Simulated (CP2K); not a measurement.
# PM6 run of SiBrCl2 (SMILES Cl[Si](Cl)Br)

Aim: the energy difference between two shapes of SiBrCl2 at PM6, from 2 runs. 

The results are computed with CP2K 2026.2.

3 further runs of the same task are left out: 1 that didn't finish, 2 set aside as unsound or not needed.

### 1 The system as given

The species is SiBrCl2 (4 atoms), meant as a doublet with charge 0. As SMILES, `Cl[Si](Cl)Br`. The coordinates come from a GFN2-xTB relaxation.

Bond lengths: Cl1–Si2 2.024 Å, Si2–Cl3 2.024 Å, Si2–Br4 2.224 Å. Angles: Cl1–Si2–Cl3 110.4°, Cl1–Si2–Br4 109.0°, Cl3–Si2–Br4 109.0°.

### 2 Energy and gradient at PM6

qs.inp

```
&GLOBAL
   PROJECT_NAME qs
   RUN_TYPE ENERGY_FORCE
   PRINT_LEVEL MEDIUM
&END GLOBAL

&FORCE_EVAL
   METHOD QS
   &DFT
      CHARGE 0
      MULTIPLICITY 2
      LSD T
      &QS
         METHOD PM6
         EPS_DEFAULT 1.0E-10
         &SE
            &COULOMB
               CUTOFF [angstrom] 50
               RC_RANGE [angstrom] 0
            &END COULOMB
            &EXCHANGE
               CUTOFF [angstrom] 50
               RC_RANGE [angstrom] 0
            &END EXCHANGE
         &END SE
      &END QS
      &POISSON
         PERIODIC NONE
         POISSON_SOLVER ANALYTIC
      &END POISSON
      &SCF
         SCF_GUESS ATOMIC
         EPS_SCF 1.0E-06
         MAX_SCF 150
         ADDED_MOS 4
         &DIAGONALIZATION
            ALGORITHM STANDARD
         &END DIAGONALIZATION
         &MIXING
            METHOD DIRECT_P_MIXING
            ALPHA 0.4
         &END MIXING
      &END SCF
      &PRINT
         &MOMENTS
            PERIODIC F
            REFERENCE COM
            MAX_MOMENT 1
         &END MOMENTS
         &MO ON
            ENERGIES T
            OCCUPATION_NUMBERS T
            NDIGITS 6
            &EACH
               QS_SCF 0
            &END EACH
            ADD_LAST NUMERIC
         &END MO
         &HIRSHFELD OFF
         &END HIRSHFELD
      &END PRINT
   &END DFT
   &SUBSYS
      &CELL
         ABC [angstrom] 12 12.8 12.8
         PERIODIC NONE
      &END CELL
      &COORD
         SCALED T
         Cl   0.58165458   0.59426758   0.61117852
         Si   0.48573042   0.50702148   0.51475664
         Cl   0.57694125   0.39125273   0.44930820
         Br   0.41834542   0.60874727   0.38882148
      &END COORD
   &END SUBSYS
   &PRINT
      &FORCES ON
      &END FORCES
   &END PRINT
&END FORCE_EVAL
```

On the command line:

```console
OMP_NUM_THREADS=1 cp2k.psmp -i qs.inp -o qs.out
```

Log:

```text
CP2K| version string:                                       CP2K version 2026.2
[...]
 GLOBAL| Method name                                                        CP2K
[...]
 GLOBAL| Run type                                                   ENERGY_FORCE
[...]
                             - Atoms:                                          4
[...]
                             - Spherical basis functions:                     36
[...]
 Number of electrons:                                                         13
[...]
     1 P_Mix/Diag. 0.40E+00    0.0     0.48919079       -27.7728238116 -2.78E+01
[...]
    18 DIIS/Diag.  0.10E-06    0.0     0.00000038       -29.8467658254 -6.96E-12
  *** SCF run converged in    18 steps ***
  Core-core repulsion energy [eV]:                            988.43876517896206
  Core Hamiltonian energy [eV]:                             -1273.89238713661075
  Two-electron integral energy [eV]:                        -1053.43635958701702
  Electronic energy [eV]:                                   -1800.61056693011892
  Total energy [eV]:                                         -812.17180175115709
  Atomic reference energy [eV]:                               809.58196800619567
  Heat of formation [kcal/mol]:                               -59.72298968419238
[...]
 SE_DIPOLE| Moment [Debye]          0.71054448       0.55313005      -0.71472113
 SE_DIPOLE| Derivative [a.u.]       0.00000000       0.00000000       0.00000000
 ENERGY| Total FORCE_EVAL ( QS ) energy [hartree]            -29.846765825380274
 FORCES| Atomic forces [hartree/bohr]
 FORCES|   Atom     x               y               z               |f|
 FORCES|      1  2.74525874E-05  9.01765309E-04  1.09897070E-02   1.10266765E-02
 FORCES|      2  4.80858261E-03  1.65289324E-02 -2.08916058E-02   2.70700437E-02
 FORCES|      3 -2.27284586E-04 -1.09115688E-02  1.58167146E-03   1.10279498E-02
 FORCES|      4 -4.60875062E-03 -6.51912888E-03  8.32022726E-03   1.15310800E-02
 FORCES| Sum     1.66533454E-16  0.00000000E+00 -5.55111512E-17
 FORCES| Total atomic force                                       1.75541673E-16
[...]
```

Wall time 0.5 s (1 thread of Arm Neoverse N1, shared host); peak memory 0.14 GiB.

### 3 The distorted shape

molecule.inp

```
&GLOBAL
 PROJECT molecule
 RUN_TYPE ENERGY_FORCE
 PRINT_LEVEL MEDIUM
&END GLOBAL

&FORCE_EVAL
 METHOD QS
 &DFT
  MULTIPLICITY 2
  SPIN_POLARIZED T
  &QS
   METHOD PM6
   EPS_DEFAULT 1.0E-10
   &SE
    &COULOMB
     CUTOFF [angstrom] 50
     RC_RANGE [angstrom] 0
    &END COULOMB
    &EXCHANGE
     CUTOFF [angstrom] 50
     RC_RANGE [angstrom] 0
    &END EXCHANGE
   &END SE
  &END QS
  &POISSON
   PERIODIC NONE
   POISSON_SOLVER ANALYTIC
  &END POISSON
  &SCF
   SCF_GUESS ATOMIC
   EPS_SCF 1.0E-06
   MAX_SCF 150
   ADDED_MOS 4
   &DIAGONALIZATION
    ALGORITHM STANDARD
   &END DIAGONALIZATION
   &MIXING
    METHOD DIRECT_P_MIXING
    ALPHA 0.4
   &END MIXING
  &END SCF
  &PRINT
   &MOMENTS
    PERIODIC F
    REFERENCE COM
    MAX_MOMENT 1
   &END MOMENTS
   &MO ON
    ENERGIES T
    OCCUPATION_NUMBERS T
    NDIGITS 6
    &EACH
     QS_SCF 0
    &END EACH
    ADD_LAST NUMERIC
   &END MO
   &HIRSHFELD OFF
   &END HIRSHFELD
  &END PRINT
 &END DFT
 &SUBSYS
  &CELL
   ABC 11.9 12.8 12.9
   PERIODIC NONE
  &END CELL
  &COORD
   SCALED T
   Cl   0.58052702   0.58822398   0.61235911
   Si   0.47855181   0.50683570   0.51681570
   Cl   0.57087576   0.39243578   0.44526647
   Br   0.41947298   0.60756422   0.38764089
  &END COORD
 &END SUBSYS
 &PRINT
  &FORCES ON
  &END FORCES
 &END PRINT
&END FORCE_EVAL
```

On the command line:

```console
OMP_NUM_THREADS=1 cp2k.psmp -i molecule.inp -o molecule.out
```

Log:

```text
CP2K| version string:                                       CP2K version 2026.2
[...]
 GLOBAL| Method name                                                        CP2K
[...]
 GLOBAL| Run type                                                   ENERGY_FORCE
[...]
                             - Atoms:                                          4
[...]
                             - Spherical basis functions:                     36
[...]
 Number of electrons:                                                         13
[...]
     1 P_Mix/Diag. 0.40E+00    0.0     0.48824544       -27.7782367899 -2.78E+01
[...]
    16 DIIS/Diag.  0.43E-06    0.0     0.00000097       -29.8438432497 -2.88E-11
  *** SCF run converged in    16 steps ***
  Core-core repulsion energy [eV]:                            991.33853932535669
  Core Hamiltonian energy [eV]:                             -1274.07841304613407
  Two-electron integral energy [eV]:                        -1058.70480140544328
  Electronic energy [eV]:                                   -1803.43081374885560
  Total energy [eV]:                                         -812.09227442349891
  Atomic reference energy [eV]:                               809.58196800619567
  Heat of formation [kcal/mol]:                               -57.88904579548440
[...]
 SE_DIPOLE| Moment [Debye]          0.93540976       0.35826093      -0.93864771
 SE_DIPOLE| Derivative [a.u.]       0.00000000       0.00000000       0.00000000
 ENERGY| Total FORCE_EVAL ( QS ) energy [hartree]            -29.843843249743273
 FORCES| Atomic forces [hartree/bohr]
 FORCES|   Atom     x               y               z               |f|
 FORCES|      1  3.07854989E-05  1.61918465E-03  1.21001311E-02   1.22080252E-02
 FORCES|      2  9.25678880E-03  1.13843233E-02 -2.52175535E-02   2.91756055E-02
 FORCES|      3 -2.48708901E-03 -8.99206000E-03  4.55342978E-03   1.03815450E-02
 FORCES|      4 -6.80048529E-03 -4.01144792E-03  8.56399259E-03   1.16481880E-02
 FORCES| Sum     1.11022302E-16  3.60822483E-16 -2.49800181E-16
 FORCES| Total atomic force                                       4.52679739E-16
[...]
```

Run time: 0.51 s. Hardware: 1 thread of Arm Neoverse N1, shared host; peak memory 0.14 GiB.

### 4 Results

Level: PM6.

```
                                                  quantity           value
                                 first shape: total energy    -29.84677 Eh
                                first shape: dipole moment          1.15 D
           first shape: HOMO energy (highest over α and β)        -8.04 eV
            first shape: LUMO energy (lowest over α and β)        -2.52 eV
    first shape: heat of formation at this unrelaxed shape  -59.7 kcal/mol
                     first shape: largest force on an atom      1.392 eV/Å
                             distorted shape: total energy    -29.84384 Eh
                            distorted shape: dipole moment          1.37 D
       distorted shape: HOMO energy (highest over α and β)        -8.11 eV
        distorted shape: LUMO energy (lowest over α and β)        -2.59 eV
distorted shape: heat of formation at this unrelaxed shape  -57.9 kcal/mol
                 distorted shape: largest force on an atom      1.500 eV/Å
                    energy change with the atoms displaced        0.080 eV
```

With the atoms displaced the energy rises by 0.08 eV (1.8 kcal/mol). The first shape isn't relaxed at this level, so the change isn't measured from a minimum. The largest force (first shape) is 1.39 eV/Å: the shape isn't a stationary point for this species at this level.
